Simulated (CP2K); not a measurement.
# CH6AlNO (SMILES [CH3][Al]([NH2])[OH]) at GFN2-xTB

Aim: the energy change on altering one bond length of CH6AlNO at GFN2-xTB, from 2 runs. 

The results are computed with CP2K 2026.2.

3 further runs of the same task are left out: 2 that didn't finish, 1 set aside as unsound or not needed. Runs told in other sessions of the task aren't counted.

## (1) The molecule

The species is CH6AlNO (10 atoms), meant as a singlet with charge 0. SMILES: `[CH3][Al]([NH2])[OH]`. Geometry: relaxed at PBE0-D4/def2-TZVP. This is one conformer, not always the lowest.

Bond lengths: C1–Al2 1.941 Å, Al2–N3 1.771 Å, Al2–O4 1.701 Å, C1–H5 1.094 Å, C1–H6 1.094 Å, C1–H7 1.093 Å, N3–H8 1.007 Å, N3–H9 1.006 Å, O4–H10 0.955 Å. Some angles: C1–Al2–N3 121.8°, C1–Al2–O4 118.1°, N3–Al2–O4 120.1°, Al2–C1–H5 111.0°, Al2–C1–H6 110.9°, Al2–C1–H7 112.4°, Al2–N3–H8 123.8°, Al2–N3–H9 126.3°, Al2–O4–H10 124.7°, H5–C1–H6 106.7°.

## (2) A single-point energy at GFN2-xTB

job.inp reads:

```
&FORCE_EVAL
  METHOD QUICKSTEP
  &DFT
    &QS
      METHOD XTB
      EPS_DEFAULT 1.0E-10
      &XTB
        GFN_TYPE TBLITE
        &TBLITE
          METHOD GFN2
        &END TBLITE
        CHECK_ATOMIC_CHARGES F
      &END XTB
    &END QS
    &POISSON
      PERIODIC NONE
      POISSON_SOLVER ANALYTIC
    &END POISSON
    &SCF
      SCF_GUESS ATOMIC
      EPS_SCF 1.0E-06
      MAX_SCF 150
      ADDED_MOS 4
      &DIAGONALIZATION
        ALGORITHM STANDARD
      &END DIAGONALIZATION
      &MIXING
        METHOD DIRECT_P_MIXING
        ALPHA 0.4
      &END MIXING
      &SMEAR ON
        METHOD FERMI_DIRAC
        ELECTRONIC_TEMPERATURE [K] 300
      &END SMEAR
    &END SCF
    # extra output
    &PRINT
      &MOMENTS
        PERIODIC F
        REFERENCE COM
        MAX_MOMENT 1
      &END MOMENTS
      &MO ON
        ENERGIES T
        OCCUPATION_NUMBERS T
        NDIGITS 6
        &EACH
          QS_SCF 0
        &END EACH
        ADD_LAST NUMERIC
      &END MO
      &HIRSHFELD OFF
      &END HIRSHFELD
    &END PRINT
  &END DFT
  &SUBSYS
    &CELL
      ABC 16.6 16.2 14.4
      PERIODIC NONE
    &END CELL
    &COORD
      C     -1.256300     1.059400    -0.079900
      Al     0.360100    -0.011800    -0.153900
      N      0.497500    -1.553400     0.706800
      O      1.665800     0.571500    -1.074400
      H     -1.627800     1.276900    -1.085300
      H     -1.064700     2.023600     0.399900
      H     -2.058000     0.565600     0.474700
      H     -0.239800    -1.950800     1.265800
      H      1.301300    -2.159000     0.719500
      H      2.504900     0.126700    -1.170100
    &END COORD
    &TOPOLOGY
      &CENTER_COORDINATES
      &END CENTER_COORDINATES
    &END TOPOLOGY
  &END SUBSYS
&END FORCE_EVAL

&GLOBAL
  PROJECT_NAME job
  RUN_TYPE ENERGY
  PRINT_LEVEL MEDIUM
&END GLOBAL
```

On the command line:

```
OMP_NUM_THREADS=1 cp2k.psmp -i job.inp -o job.out
```

The program printed:

```text
CP2K| version string:                                       CP2K version 2026.2
 CP2K| Input file name                                                   job.inp

 GLOBAL| Basis set file name                                           BASIS_SET
 GLOBAL| Potential file name                                           POTENTIAL
 GLOBAL| Coordinate file name                                      __STD_INPUT__
 GLOBAL| Method name                                                        CP2K
 GLOBAL| Project name                                                        job
 GLOBAL| Run type                                                         ENERGY
 GLOBAL| FFT library                                                       FFTW3
 GLOBAL| Diagonalization library                                       ScaLAPACK
 GLOBAL| Global print level                                               MEDIUM
 GLOBAL| Total number of message passing processes                             1
 GLOBAL| Number of threads for this process                                    1
 GLOBAL| CPU model name                                                  UNKNOWN

 CELL| Volume [angstrom^3]:                                          3872.448000
 CELL| Vector a [angstrom]:      16.600     0.000     0.000   |a| =    16.600000
 CELL| Vector b [angstrom]:       0.000    16.200     0.000   |b| =    16.200000
 CELL| Vector c [angstrom]:       0.000     0.000    14.400   |c| =    14.400000
 CELL| Angle (b,c), alpha [degree]:                                    90.000000
 CELL| Angle (a,c), beta  [degree]:                                    90.000000
 CELL| Angle (a,b), gamma [degree]:                                    90.000000
 CELL| Numerically orthorhombic:                                             YES
 CELL| Periodicity                                                          NONE

 GENERATE|  Preliminary Number of Bonds generated:                             0
 GENERATE|  Achieved consistency in connectivity generation.

                  #####   #####        #     #   #     #       #
                 #     # #     #      #    ##### #     #   # #####  ####
                 #     # #           #       #   ###   #       #   #    #
                 #     #  #####     #        #   #  #  #   #   #   ######
                 #   # #       #   #         #   #   # #   #   #   #
                 #    #  #     #  #          #   #  #  # # #   #    #   #
                  #### #  #####  #           #   ###   ##  #   #     ###

                                   GFN2-xTB
                                 Version 0.0

 xTB| Parameter file                                             xTB1_parameters
 xTB| Basis expansion STO-NG                                                   6
 xTB| Basis expansion STO-NG for Hydrogen                                      4
 xTB| Repulsive pair potential accuracy                               0.1000E-09
 xTB| Repulsive enhancement factor                                      0.000000
 xTB| Halogen interaction potential                                            T
 xTB| Halogen interaction potential cutoff radius                         20.000
 xTB| Nonbonded interactions                                                   F
 xTB| vdW potential type:                                              DFTD3(BJ)
 xTB| D3 Dispersion: Parameter                                         dftd3.dat
 xTB| Huckel constants ks kp kd                        1.850     2.250     2.000
 xTB| Huckel constants ksp k2sh                                  2.080     2.850
 xTB| Mataga-Nishimoto exponent                                            2.000
 xTB| Repulsion potential exponent                                         1.500
 xTB| Coordination number scaling kcn(s) kcn(p) kc     0.006    -0.003    -0.005
 xTB| Electronegativity scaling                                           -0.007
 xTB| Halogen potential scaling kxr kx2                          1.300     0.440
 xTB| SCC mixer:                                                       AUTO
 xTB| tblite accuracy:                                                 1.000E+00
 xTB| tblite SCC mixer damping:                                            0.400
 xTB| tblite SCC mixer iterations:                                           250
 xTB| tblite SCC mixer memory:                                               250
 xTB| tblite SCC mixer solver:                                         GVD
 xTB| tblite SCC mixer omega0:                                         1.000E-02
 xTB| tblite SCC mixer min weight:                                     1.000E+00
 xTB| tblite SCC mixer max weight:                                     1.000E+05
 xTB| tblite SCC mixer weight factor:                                  1.000E-02

 ATOMIC KIND INFORMATION

  1. Atomic kind: C                                     Number of atoms:       1

     Orbital Basis Set                                                 C _STO-4G

       Number of orbital shell sets:                                           2
       Number of orbital shells:                                               2
       Number of primitive Cartesian functions:                                8
       Number of Cartesian basis functions:                                    4
       Number of spherical basis functions:                                    4
       Norm type:                                                              3

     AE Potential information for                                         Carbon
       Gaussian exponent of the core charge distribution:               3.373250
       Electronic configuration (s p d ...):                       2   2   0   0

[... 117 lines left out ...]
 POISSON| Solver                                                        ANALYTIC
 POISSON| Periodicity                                                       NONE

 Extrapolation method: initial_guess

 Number of electrons:                                                         24
 Number of occupied orbitals:                                                 12
 Number of molecular orbitals:                                                27

 Number of orbital functions:                                                 27
 Number of independent orbital functions:                                     27

 SCF WAVEFUNCTION OPTIMIZATION

  Step     Update method      Time    Convergence         Total energy    Change
  ------------------------------------------------------------------------------
     1 TBLite/Diag 0.40E+00    0.0     1.62154312       -11.7362242469 -1.17E+01
     2 TBLite/Diag 0.40E+00    0.0     1.57334555       -13.0322370034 -1.30E+00
     3 TBLite/Diag 0.40E+00    0.0     0.40724951       -13.2983360138 -2.66E-01
     4 TBLite/Diag 0.40E+00    0.0     0.03802099       -13.3141681102 -1.58E-02
     5 TBLite/Diag 0.40E+00    0.0     0.01471890       -13.3160360836 -1.87E-03
     6 TBLite/Diag 0.40E+00    0.0     0.01480910       -13.3179428695 -1.91E-03
     7 TBLite/Diag 0.40E+00    0.0     0.00868943       -13.3185808557 -6.38E-04
     8 TBLite/Diag 0.40E+00    0.0     0.00646047       -13.3187276896 -1.47E-04
     9 TBLite/Diag 0.40E+00    0.0     0.00165220       -13.3187280751 -3.85E-07
    10 TBLite/Diag 0.40E+00    0.0     0.00097921       -13.3187289904 -9.15E-07
    11 TBLite/Diag 0.40E+00    0.0     0.00046358       -13.3187291759 -1.86E-07
    12 TBLite/Diag 0.40E+00    0.0     0.00002233       -13.3187291768 -8.76E-10
    13 TBLite/Diag 0.40E+00    0.0     0.00002504       -13.3187291776 -7.86E-10
    14 TBLite/Diag 0.40E+00    0.0     0.00000391       -13.3187291777 -7.88E-11
    15 TBLite/Diag 0.40E+00    0.0     0.00000274       -13.3187291777 -9.71E-12
    16 TBLite/Diag 0.40E+00    0.0     0.00000061       -13.3187291777 -3.55E-13

  *** SCF run converged in    16 steps ***

  Core Hamiltonian energy:                                    -13.54156437102301
  Repulsive potential energy:                                   0.14727919834092
  Electrostatic energy:                                         0.07933166469679
  Self-consistent dispersion energy:                           -0.00378254739812
  Non-self consistent dispersion energy:                        0.00000687771071
  Correction for halogen bonding:                               0.00000000000000
  Electronic entropic energy:                                  -0.00000000000000
  Fermi energy:                                                -0.23390671659566

  Total energy:                                               -13.31872917767272
  Total energy (extrapolated to T->0):                        -13.31872917767272

 MULLIKEN POPULATION ANALYSIS

  # Atom   Element   Kind        Atomic population                    Net charge
       1     C          1                 4.197189                     -0.197189
       2     Al         2                 2.676637                      0.323363
       3     N          3                 5.424282                     -0.424282
[... 6 lines of this table left out ...]
      10     H          5                 0.696850                      0.303150
 # Total charge                          24.000000                      0.000000

 TB_DIPOLE| Dipole type                                             non-periodic
 TB_DIPOLE| Ref. Point [Bohr]      15.94370295      15.42649391      13.21865550
 TB_DIPOLE| Moment [a.u.]           0.05458722      -0.44754941       0.24641359
 TB_DIPOLE| Moment [Debye]          0.13874685      -1.13755703       0.62632081
 TB_DIPOLE| Derivative [a.u.]       0.00000000       0.00000000       0.00000000

 MO| EIGENVALUES AND OCCUPATION NUMBERS
 MO|
 MO|  Index      Eigenvalue [a.u.]        Eigenvalue [eV]             Occupation
 MO|      1              -0.652666             -17.759955               2.000000
 MO|      2              -0.576111             -15.676781               2.000000
 MO|      3              -0.563145             -15.323951               2.000000
[... 23 lines of this table left out ...]
 MO|     27               0.957767              26.062178               0.000000
 MO| Sum:                                                              24.000000
 MO| E(Fermi):           -0.233907 a.u.         -6.364925 eV
 MO| Band gap:            0.167946 a.u.          4.570054 eV

 ENERGY| Total FORCE_EVAL ( QS ) energy [hartree]            -13.318729177672715

 MEMORY| Estimated peak process memory [MiB]                                 138

 -------------------------------------------------------------------------------
 ----                             MULTIGRID INFO                            ----
 -------------------------------------------------------------------------------
 total grid count     :          1482              cutoff [a.u.]            1.00

 -------------------------------------------------------------------------------
 -                                                                             -
 -                                T I M I N G                                  -
 -                                                                             -
 -------------------------------------------------------------------------------
 SUBROUTINE                       CALLS  ASD         SELF TIME        TOTAL TIME
                                MAXIMUM       AVERAGE  MAXIMUM  AVERAGE  MAXIMUM
 CP2K                                 1  1.0    0.003    0.003    0.045    0.045
 qs_energies                          1  2.0    0.000    0.000    0.034    0.034
 scf_env_do_scf                       1  3.0    0.000    0.000    0.030    0.030
 scf_env_do_scf_inner_loop           16  4.0    0.004    0.004    0.030    0.030
 qs_scf_new_mos                      16  5.0    0.000    0.000    0.019    0.019
 calculate_dm_sparse                 17  6.0    0.000    0.000    0.011    0.011
 cp_dbcsr_plus_fm_fm_t               17  7.0    0.000    0.000    0.011    0.011
 dbcsr_multiply_generic              17  8.0    0.000    0.000    0.008    0.008
 qs_init_subsys                       1  2.0    0.004    0.004    0.007    0.007
 qs_ks_update_qs_env                 16  5.0    0.000    0.000    0.005    0.005
 rebuild_ks_matrix                   16  6.0    0.000    0.000    0.005    0.005
 build_tblite_ks_matrix              16  7.0    0.005    0.005    0.005    0.005
 copy_dbcsr_to_fm                    33  6.4    0.000    0.000    0.004    0.004
 make_m2s                            34  9.0    0.000    0.000    0.004    0.004
 dbcsr_complete_redistribute         67  8.2    0.002    0.002    0.003    0.003
 -------------------------------------------------------------------------------

 -------------------------------------------------------------------------------
```

Wall time 0.28 s (1 thread of Arm Neoverse V1, shared host).

[end of part 1 of 2]
